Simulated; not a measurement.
**ZrTi3O8: the cell at several levels of theory**

Aim: relax ZrTi3O8 (tetragonal host) with PBE, r2SCAN and PBEsol and see how far the functionals disagree on the cell. This is a trial cell built on a prototype, not taken from a measured structure, and it needn't be the compound's ground state.

Program: an electronic-structure code. PAW datasets, plane waves, zero pressure. Simulation only: spin-unpolarised, and no claim that this is the phase found in nature.

## (1) The cell

The symmetry is Pmm2 (No. 25, orthorhombic); conventional cell a = 3.449 Å, b = 6.898 Å, c = 5.013 Å, 9.94 Å³ an atom. Near Ti stand 4 O at 1.99 Å; near O stand 1 Ti at 1.99 Å and 1 Zr at 1.99 Å; near O stand 2 Ti at 1.99 Å.

As a file:

```cif
data_structure
_symmetry_space_group_name_H-M 'P 1'
_symmetry_Int_Tables_number 1
_cell_length_a 3.4489
_cell_length_b 6.8977
_cell_length_c 5.0132
_cell_angle_alpha 90.000
_cell_angle_beta 90.000
_cell_angle_gamma 90.000
_cell_volume 119.26
loop_
_atom_site_label
_atom_site_type_symbol
_atom_site_fract_x
_atom_site_fract_y
_atom_site_fract_z
_atom_site_occupancy
Ti1 Ti 0.50000 0.00000 0.50000 1
Ti2 Ti 0.00000 0.75000 0.00000 1
O1 O 0.50000 0.75000 0.30279 1
O2 O 0.00000 0.00000 0.19721 1
O3 O 0.00000 0.00000 0.69721 1
O4 O 0.50000 0.75000 0.80279 1
Zr1 Zr 0.50000 0.50000 0.50000 1
Ti3 Ti 0.00000 0.25000 0.00000 1
O5 O 0.50000 0.25000 0.30279 1
O6 O 0.00000 0.50000 0.19721 1
O7 O 0.00000 0.50000 0.69721 1
O8 O 0.50000 0.25000 0.80279 1
```

## (2) Relaxing with PBE

The input, input.yaml:

```yaml
crystal:
  lattice:
    - [3.44885283, 0.0, 0.0]
    - [0.0, 6.89770566, 0.0]
    - [0.0, 0.0, 5.0131791]
  atoms:
    - { symbol: Ti, position: [0.5, 0.0, 0.5] }
    - { symbol: Ti, position: [0.0, 0.75, 0.0] }
    - { symbol: O, position: [0.5, 0.75, 0.30279212] }
    - { symbol: O, position: [0.0, 0.0, 0.19720788] }
    - { symbol: O, position: [0.0, 0.0, 0.69720788] }
    - { symbol: O, position: [0.5, 0.75, 0.80279212] }
    - { symbol: Zr, position: [0.5, 0.5, 0.5] }
    - { symbol: Ti, position: [0.0, 0.25, 0.0] }
    - { symbol: O, position: [0.5, 0.25, 0.30279212] }
    - { symbol: O, position: [0.0, 0.5, 0.19720788] }
    - { symbol: O, position: [0.0, 0.5, 0.69720788] }
    - { symbol: O, position: [0.5, 0.25, 0.80279212] }
kpoints:
  mp_grid: { grid: [6, 4, 6] }
hamiltonian:
  xc: pbe
scf:
  occupations: { method: fermi_dirac, width: 0.02 }
relax:
  f_tol: 0.005
  cell: {}
```

The program printed:

```text
Engine: dft, x86_64-unknown-linux-gnu
Pseudopotentials: kind: paw
Pseudopotential: Ti, paw, valence charge 12, recommended cutoff 420 eV (normal), Ti.paw
Pseudopotential: O, paw, valence charge 6, recommended cutoff 420 eV (normal), O.paw
Pseudopotential: Zr, paw, valence charge 12, recommended cutoff 420 eV (normal), Zr.paw
Functional definition: PBE
  parameter kappa = 0.804
  parameter beta = 0.06672455060314922
  exchange = pbe_x(kappa = kappa, mu = beta*pi^2/3)
  correlation = pbe_c(beta = beta)
Crystal: 12 atoms, lattice volume = 119.259 Å³
Basis set: ecut = 420 eV, 2341 PW (Γ), exchange–correlation on 48×96×72 points (8 copies of the dense FFT grid, shifted against one another)
Bands: 60, of which v1, the nominal top of the filled ones, is band 48 counted from 1 (47 counted from 0)
Symmetry: 4 space group operations
Space group: Pmm2 (ITA 25), of the structure as read, at distance tolerance 4.9e-5 Å
k-points: 48 of 144 (time reversal used)
Non-local potential: Ti, projectors of the file, l = 0: 3, l = 1: 2, l = 2: 3, l = 3: 1
Non-local potential: O, projectors of the file, l = 0: 2, l = 1: 2, l = 2: 1
Non-local potential: Zr, projectors of the file, l = 0: 3, l = 1: 2, l = 2: 2, l = 3: 2
PAW form: soft (Blöchl's): semilocal exchange-correlation on the pseudo side does not see the compensation charge
PAW one-centre angular grid: Ti, 590 points (default); XC on 64 Gauss nodes
PAW one-centre angular grid: O, 110 points (default); XC on 64 Gauss nodes
PAW one-centre angular grid: Zr, 590 points (default); XC on 64 Gauss nodes
Initial density: superposition of atomic densities (neutral atoms: chi_scale 0, normalization atom), corrected by the library's trained network
Initial wavefunctions: pseudopotential atomic-orbital guess
Functional: x = pbe(κ = 0.804, μ = 0.2195149727645171), c = pbe(β = 0.06672455060314922)
SCF iter   1: F=—  HF=-16237.741263 eV  |F-HF|=—  |Δ(HF+E_count)|=         —  Δρ=4.48e-3  dr2=1.92e-2  ethr=1.77e-3  ⟨swp⟩=6.0  Hψ=10695  notcnv=0  defer=1
preconditioner: auto → Resta (q_TF=auto, 2.631 Å⁻¹)  ε∞=7.4  [insulator: Δε(μ)=2.116 eV  Ē_g=11.232 eV  σ=0.020 eV  W_gap=1.00  n_scr=38 (ndim 8)  ℏωp=28.4 eV  f_vac=0.018  D(μ)=0.00/eV (n_scr^D=0)  ε∞_Penn≈7.4]
SCF iter   2: F=—  HF=-16237.741707 eV  |F-HF|=—  |Δ(HF+E_count)|=   4.45e-4  Δρ=2.70e-3  dr2=4.62e-3  ethr=2.00e-5  ⟨swp⟩=2.5  Hψ=5463  notcnv=0  defer=288
SCF iter   3: F=—  HF=-16237.742533 eV  |F-HF|=—  |Δ(HF+E_count)|=   8.26e-4  Δρ=1.39e-3  dr2=1.50e-3  ethr=4.81e-6  ⟨swp⟩=2.0  Hψ=4021  notcnv=0  defer=288
SCF iter   4: F=—  HF=-16237.743227 eV  |F-HF|=—  |Δ(HF+E_count)|=   6.94e-4  Δρ=5.36e-4  dr2=3.23e-4  ethr=1.56e-6  ⟨swp⟩=2.0  Hψ=3854  notcnv=0  defer=288
SCF iter   5: F=—  HF=-16237.742576 eV  |F-HF|=—  |Δ(HF+E_count)|=   6.52e-4  Δρ=1.58e-4  dr2=4.41e-5  ethr=3.37e-7  ⟨swp⟩=2.0  Hψ=3696  notcnv=0  defer=288
SCF iter   6: F=—  HF=-16237.742398 eV  |F-HF|=—  |Δ(HF+E_count)|=   1.77e-4  Δρ=1.16e-4  dr2=1.88e-5  ethr=4.59e-8  ⟨swp⟩=2.0  Hψ=3885  notcnv=0  defer=288
SCF iter   7: F=—  HF=-16237.742399 eV  |F-HF|=—  |Δ(HF+E_count)|=   8.00e-7  Δρ=3.50e-5  dr2=1.72e-6  ethr=1.96e-8  ⟨swp⟩=2.0  Hψ=3876  notcnv=0  defer=288
SCF iter   8: F=—  HF=-16237.742400 eV  |F-HF|=—  |Δ(HF+E_count)|=   1.01e-6  Δρ=2.62e-5  dr2=7.99e-7  ethr=1.80e-9  ⟨swp⟩=2.0  Hψ=4046  notcnv=0  defer=288
SCF iter   9: F=-16237.742400 eV  HF=-16237.742400 eV  |F-HF|=3.48e-9  |Δ(HF+E_count)|=   3.23e-8  Δρ=6.60e-6  dr2=5.27e-8  ethr=1.04e-10  ⟨swp⟩=3.0  Hψ=11431  notcnv=0
SCF 1 converged in 9 iterations: F = -16237.742400 eV  dr2 = 5.27e-8
relax step   1: F+E_penalty+E_count = -16237.74240023 eV  Δ(F+E_penalty+E_count) = +0.000e0 eV  max|allowed force component| = 2.215e0 eV/Å  Δτ_max = 0.0000 Å  P = +4.476 GPa  Ω = 119.259 Å³  (9 SCF iters, dr2 threshold 1.00e-7 eV, accepted)
[... from here on, the SCF cycles and remarks between the steps are left out, and one step in 2 is shown ...]
relax step   2: F+E_penalty+E_count = -16238.20323411 eV  Δ(F+E_penalty+E_count) = -4.608e-1 eV  max|allowed force component| = 1.002e0 eV/Å  Δτ_max = 0.0942 Å  P = -1.678 GPa  Ω = 122.062 Å³  energy of the carried Pulay correction = -1.442e-2 eV  (9 SCF iters, dr2 threshold 1.20e-6 eV, accepted)
relax step   4: F+E_penalty+E_count = -16238.61278145 eV  Δ(F+E_penalty+E_count) = -1.611e-1 eV  max|allowed force component| = 4.040e-1 eV/Å  Δτ_max = 0.1950 Å  P = -0.012 GPa  Ω = 126.310 Å³  energy of the carried Pulay correction = -3.566e-2 eV  (9 SCF iters, dr2 threshold 1.20e-6 eV, accepted)
relax step   6: F+E_penalty+E_count = -16238.66885228 eV  Δ(F+E_penalty+E_count) = -2.617e-2 eV  max|allowed force component| = 3.060e-1 eV/Å  Δτ_max = 0.0359 Å  P = +0.154 GPa  Ω = 126.998 Å³  energy of the carried Pulay correction = -3.903e-2 eV  (8 SCF iters, dr2 threshold 1.20e-6 eV, accepted)
relax step   8: F+E_penalty+E_count = -16238.73076608 eV  Δ(F+E_penalty+E_count) = -3.576e-2 eV  max|allowed force component| = 3.277e-1 eV/Å  Δτ_max = 0.0414 Å  P = +0.208 GPa  Ω = 127.600 Å³  energy of the carried Pulay correction = -4.196e-2 eV  (7 SCF iters, dr2 threshold 1.20e-6 eV, accepted)
relax step  10: F+E_penalty+E_count = -16238.76874039 eV  Δ(F+E_penalty+E_count) = -3.841e-3 eV  max|allowed force component| = 2.041e-1 eV/Å  Δτ_max = 0.0567 Å  P = +0.047 GPa  Ω = 130.162 Å³  energy of the carried Pulay correction = -5.429e-2 eV  (8 SCF iters, dr2 threshold 1.20e-6 eV, accepted)
relax step  12: F+E_penalty+E_count = -16238.77607471 eV  Δ(F+E_penalty+E_count) = -1.955e-3 eV  max|allowed force component| = 1.126e-1 eV/Å  Δτ_max = 0.0103 Å  P = +0.744 GPa  Ω = 129.741 Å³  energy of the carried Pulay correction = -5.228e-2 eV  (7 SCF iters, dr2 threshold 3.16e-7 eV, rejected (line search))
relax step  14: F+E_penalty+E_count = -16238.77676383 eV  Δ(F+E_penalty+E_count) = -7.224e-4 eV  max|allowed force component| = 8.172e-3 eV/Å  Δτ_max = 0.0026 Å  P = +0.023 GPa  Ω = 130.005 Å³  energy of the carried Pulay correction = -5.354e-2 eV  (7 SCF iters, dr2 threshold 3.79e-8 eV, accepted)
relax step  16: F+E_penalty+E_count = -16238.97172072 eV  Δ(F+E_penalty+E_count) = -1.950e-1 eV  max|allowed force component| = 1.744e-2 eV/Å  Δτ_max = 0.0000 Å  P = +2.027 GPa  Ω = 130.022 Å³  stress off target by 3.40e0 GPa  SCF on the basis re-selected at this cell (its energy is not comparable with the rows above)  (11 SCF iters)
relax step  18: F+E_penalty+E_count = -16239.03510079 eV  Δ(F+E_penalty+E_count) = -4.341e-3 eV  max|allowed force component| = 3.214e-1 eV/Å  Δτ_max = 0.0909 Å  P = +1.281 GPa  Ω = 138.670 Å³  energy of the carried Pulay correction = -5.368e-2 eV  (8 SCF iters, dr2 threshold 1.20e-6 eV, accepted)
relax step  20: F+E_penalty+E_count = -16239.03385925 eV  Δ(F+E_penalty+E_count) = +1.126e-3 eV  max|allowed force component| = 6.821e-2 eV/Å  Δτ_max = 0.0109 Å  P = -0.126 GPa  Ω = 139.781 Å³  energy of the carried Pulay correction = -6.269e-2 eV  (7 SCF iters, dr2 threshold 8.14e-7 eV, accepted)
relax step  22: F+E_penalty+E_count = -16239.03542869 eV  Δ(F+E_penalty+E_count) = +5.186e-4 eV  max|allowed force component| = 1.190e-2 eV/Å  Δτ_max = 0.0021 Å  P = -0.003 GPa  Ω = 139.657 Å³  energy of the carried Pulay correction = -6.166e-2 eV  (6 SCF iters, dr2 threshold 3.36e-8 eV, accepted)
relax step  24: F+E_penalty+E_count = -16239.13620604 eV  Δ(F+E_penalty+E_count) = -1.006e-1 eV  max|allowed force component| = 5.642e-3 eV/Å  Δτ_max = 0.0000 Å  P = +0.440 GPa  Ω = 139.632 Å³  stress off target by 1.39e0 GPa  SCF on the basis re-selected at this cell (its energy is not comparable with the rows above)  (10 SCF iters)
relax step  26: F+E_penalty+E_count = -16239.13539697 eV  Δ(F+E_penalty+E_count) = +5.767e-3 eV  max|allowed force component| = 2.182e-2 eV/Å  Δτ_max = 0.0178 Å  P = -0.133 GPa  Ω = 145.604 Å³  energy of the carried Pulay correction = -3.089e-2 eV  (7 SCF iters, dr2 threshold 1.20e-6 eV, accepted)
relax step  28: F+E_penalty+E_count = -16239.13624477 eV  Δ(F+E_penalty+E_count) = -1.783e-4 eV  max|allowed force component| = 2.599e-3 eV/Å  Δτ_max = 0.0011 Å  P = -0.003 GPa  Ω = 145.494 Å³  energy of the carried Pulay correction = -3.023e-2 eV  (7 SCF iters, dr2 threshold 5.39e-9 eV, accepted)
relax step  30: F+E_penalty+E_count = -16239.17000761 eV  Δ(F+E_penalty+E_count) = +6.830e-3 eV  max|allowed force component| = 1.806e-1 eV/Å  Δτ_max = 0.0366 Å  P = +0.196 GPa  Ω = 147.953 Å³  energy of the carried Pulay correction = -1.092e-2 eV  (8 SCF iters, dr2 threshold 8.56e-7 eV, accepted)
relax step  32: F+E_penalty+E_count = -16239.16918620 eV  Δ(F+E_penalty+E_count) = -1.089e-4 eV  max|allowed force component| = 1.211e-2 eV/Å  Δτ_max = 0.0026 Å  P = -0.012 GPa  Ω = 148.705 Å³  energy of the carried Pulay correction = -1.456e-2 eV  (6 SCF iters, dr2 threshold 1.21e-7 eV, accepted)
relax step  34: F+E_penalty+E_count = -16239.18644900 eV  Δ(F+E_penalty+E_count) = -1.775e-2 eV  max|allowed force component| = 3.955e-3 eV/Å  Δτ_max = 0.0000 Å  P = +0.046 GPa  Ω = 148.813 Å³  stress off target by 2.50e-1 GPa  SCF on the basis re-selected at this cell (its energy is not comparable with the rows above)  (8 SCF iters)
relax step  36: F+E_penalty+E_count = -16239.18030960 eV  Δ(F+E_penalty+E_count) = +1.604e-3 eV  max|allowed force component| = 5.581e-3 eV/Å  Δτ_max = 0.0040 Å  P = -0.006 GPa  Ω = 150.617 Å³  energy of the carried Pulay correction = -7.768e-3 eV  (8 SCF iters, dr2 threshold 3.38e-8 eV, accepted)
relax step  38: F+E_penalty+E_count = -16239.18878369 eV  Δ(F+E_penalty+E_count) = -8.491e-3 eV  max|allowed force component| = 2.735e-3 eV/Å  Δτ_max = 0.0000 Å  P = +0.023 GPa  Ω = 150.621 Å³  stress off target by 1.18e-1 GPa  SCF on the basis re-selected at this cell (its energy is not comparable with the rows above)  (8 SCF iters)
relax step  40: F+E_penalty+E_count = -16239.18541649 eV  Δ(F+E_penalty+E_count) = +1.159e-3 eV  max|allowed force component| = 9.877e-4 eV/Å  Δτ_max = 0.0035 Å  P = +0.003 GPa  Ω = 151.520 Å³  energy of the carried Pulay correction = -3.730e-3 eV  (11 SCF iters, accepted)
relax step  42: F+E_penalty+E_count = -16239.18779432 eV  Δ(F+E_penalty+E_count) = +1.606e-3 eV  max|allowed force component| = 3.786e-3 eV/Å  Δτ_max = 0.0048 Å  P = -0.002 GPa  Ω = 151.933 Å³  energy of the carried Pulay correction = -1.682e-3 eV  (8 SCF iters, dr2 threshold 7.29e-9 eV, accepted)
relax step  43: F+E_penalty+E_count = -16239.18955085 eV  Δ(F+E_penalty+E_count) = -1.757e-3 eV  max|allowed force component| = 3.783e-3 eV/Å  Δτ_max = 0.0000 Å  P = +0.001 GPa  Ω = 151.933 Å³  stress off target by 1.19e-2 GPa  SCF on the basis re-selected at this cell (its energy is not comparable with the rows above)  (7 SCF iters)
[... 1 line left out ...]
SCF converged after 7 iterations
Free energy (F): -16239.189551 eV
Harris-Foulkes:  -16239.189551 eV  (|F-HF|=5.46e-12)
Internal energy: -16239.189551 eV  (E = F + TS)
E sigma→0 (E₀):  -16239.189551 eV
Fermi energy:    7.929297 eV
--- Per-component energies (eV) ---
  E_band       = -899.771636
  E_kinetic    = 2552.551102
  E_local      = -7918.979542  (includes V_loc(G=0)·N_el)
  E_nonlocal   = 468.803295
  E_hartree    = 3088.915648
  E_xc         = -1048.481154
  E_vxc        = -1315.085524  (∫ρ·V_xc dr)
  E_paw        = -7352.391993  (= ΣΔE_a)
  E_vpaw       = -864.912566  (= ΣTr[D̂ρ^β])
  E_aug_tail   = 0.020073  (compensation charges beyond the density's cutoff)
  E_ewald      = -6029.626981
  E_smearing   = -0.000000  (= −TS)
  E_closure    = -0.000000  (closes the sum)
  Σ components = -16239.189551   (vs F -16239.189551, Δ=0.00e0)
--- Forces (eV/Å), atoms counted from 1 ---
  atom   1  Ti     0.00000000    -0.00000000     0.00170961
  atom   2  Ti    -0.00000000     0.00378302    -0.00153874
  atom   3  O     -0.00000000     0.00007992     0.00056326
  atom   4  O     -0.00000000     0.00000000    -0.00154744
  atom   5  O     -0.00000000     0.00000000    -0.00055554
  atom   6  O      0.00000000    -0.00020436    -0.00053397
  atom   7  Zr    -0.00000000    -0.00000000     0.00066236
  atom   8  Ti    -0.00000000    -0.00378302    -0.00153874
  atom   9  O      0.00000000    -0.00007992     0.00056326
  atom  10  O     -0.00000000     0.00000000    -0.00005531
  atom  11  O     -0.00000000     0.00000000     0.00281267
  atom  12  O      0.00000000     0.00020436    -0.00053397
  max |Σ_I F_I| component: 7.45e-6 eV/Å
--- Stress (GPa, compression-positive) ---
       -0.011864      -0.000000      -0.000000
       -0.000000       0.004313       0.000000
       -0.000000       0.000000       0.011890
  P = ⅓ Tr σ = 0.0014 GPa (0.014 kbar)
--- Band table (eV; the first three rows and the last of 48) ---
[... 4 lines left out ...]
--- Relaxed structure (36 steps of the walk, 35 accepted, 7 SCFs on fresh bases) ---
  F+E_penalty+E_count = -16239.18955085 eV   max|allowed force component| = 3.783e-3 eV/Å   (the final SCF, on the basis selected at the relaxed cell)
  cell:  # Å, volume = 151.9330 Å³
    - [3.799238779419561, -2.1056145068905822e-32, 2.2026868427870391e-16]
    - [-4.2112290137811643e-32, 6.222760672901591, -4.196733163450215e-32]
    - [3.2017787329316014e-16, -3.0501410208456914e-32, 6.426469472791966]
  atoms:
    - { symbol: Ti, position: [0.5000000000000001, -2.0286432878379797e-19, 0.5789367340569311] }
    - { symbol: Ti, position: [-1.7401682721818857e-17, 0.7526353839247772, -0.07188713892910388] }
    - { symbol: O, position: [0.5000000000000001, 0.7724441522464937, 0.40602531673389247] }
    - { symbol: O, position: [-2.793273651802699e-17, -2.0286432878379795e-19, 0.08181648120017292] }
    - { symbol: O, position: [-4.910645328335104e-18, -2.0286432878379795e-19, 0.6769217818913981] }
    - { symbol: O, position: [0.5, 0.7514413359541328, 0.8341521828527092] }
    - { symbol: Zr, position: [0.5000000000000001, 0.5, 0.5643559722940248] }
    - { symbol: Ti, position: [-1.7401682721818857e-17, 0.24736461607522278, -0.07188713892910388] }
    - { symbol: O, position: [0.5000000000000001, 0.2275558477535068, 0.4060253167338926] }
    - { symbol: O, position: [-2.786925209641857e-17, 0.5, 0.08207873821916087] }
    - { symbol: O, position: [-4.3326344421149126e-18, 0.5, 0.6793095710233162] }
    - { symbol: O, position: [0.5, 0.2485586640458674, 0.8341521828527092] }
```

Wall time 39 s (1 × NVIDIA H100 80GB HBM3 with 2 threads of AMD EPYC 7R13 (Zen 3), shared host); peak host memory 1.4 GiB.

Step by step: (the first and last twelve)

```csv
step,energy change (meV/atom),largest force (eV/Å),pressure (GPa),volume (Å³/atom)
1,0.0,2.2148,4.48,9.938
2,-38.4,1.0022,-1.68,10.172
3,-59.1,0.7003,1.07,10.192
4,-72.5,0.4040,-0.01,10.526
5,-75.0,0.2645,-0.27,10.568
6,-77.2,0.3060,0.15,10.583
7,-79.4,0.9586,1.76,10.602
8,-82.4,0.3277,0.21,10.633
9,-85.2,0.2093,0.18,10.738
10,-85.5,0.2041,0.05,10.847
11,-86.0,0.0593,-0.28,10.860
12*,-86.1,0.1126,0.74,10.812
32,-118.9,0.0121,-0.01,12.392
33,-118.9,0.0035,-0.01,12.401
34,-120.3,0.0040,0.05,12.401
35,-120.0,0.0079,0.08,12.520
36,-119.8,0.0056,-0.01,12.551
37,-119.8,0.0027,0.00,12.552
38,-120.5,0.0027,0.02,12.552
39,-120.3,0.0032,0.01,12.603
40,-120.3,0.0010,0.00,12.627
41,-120.6,0.0009,0.01,12.627
42,-120.4,0.0038,0.00,12.661
43,-120.6,0.0038,0.00,12.661
```

A star marks a trial step that the optimiser took back.

Steps 34, 38, 41, 43 solve the same cell on a plane-wave basis chosen anew, so the energy can jump there without a move.

The table lists every geometry solved, with passes on a fresh basis, whose energies don't compare exactly with the rows above.

Edges and angles are those of the input's own cell, so that the axes keep their names.

|  | before | after | change |
| --- | --- | --- | --- |
| a (Å) | 3.449 | 3.799 | +10.16 % |
| b (Å) | 6.898 | 6.223 | -9.79 % |
| c (Å) | 5.013 | 6.426 | +28.19 % |
| α (°) | 90.000 | 90.000 | +0.00 % |
| β (°) | 90.000 | 90.000 | +0.00 % |
| γ (°) | 90.000 | 90.000 | +0.00 % |
| volume (Å³/atom) | 9.938 | 12.661 | +27.40 % |
| shortest distance (Å) | 1.988 | 1.800 | -9.45 % |
| space group | Pmm2 | Pmm2 | same |

(Part 1 of 3 ends here.)
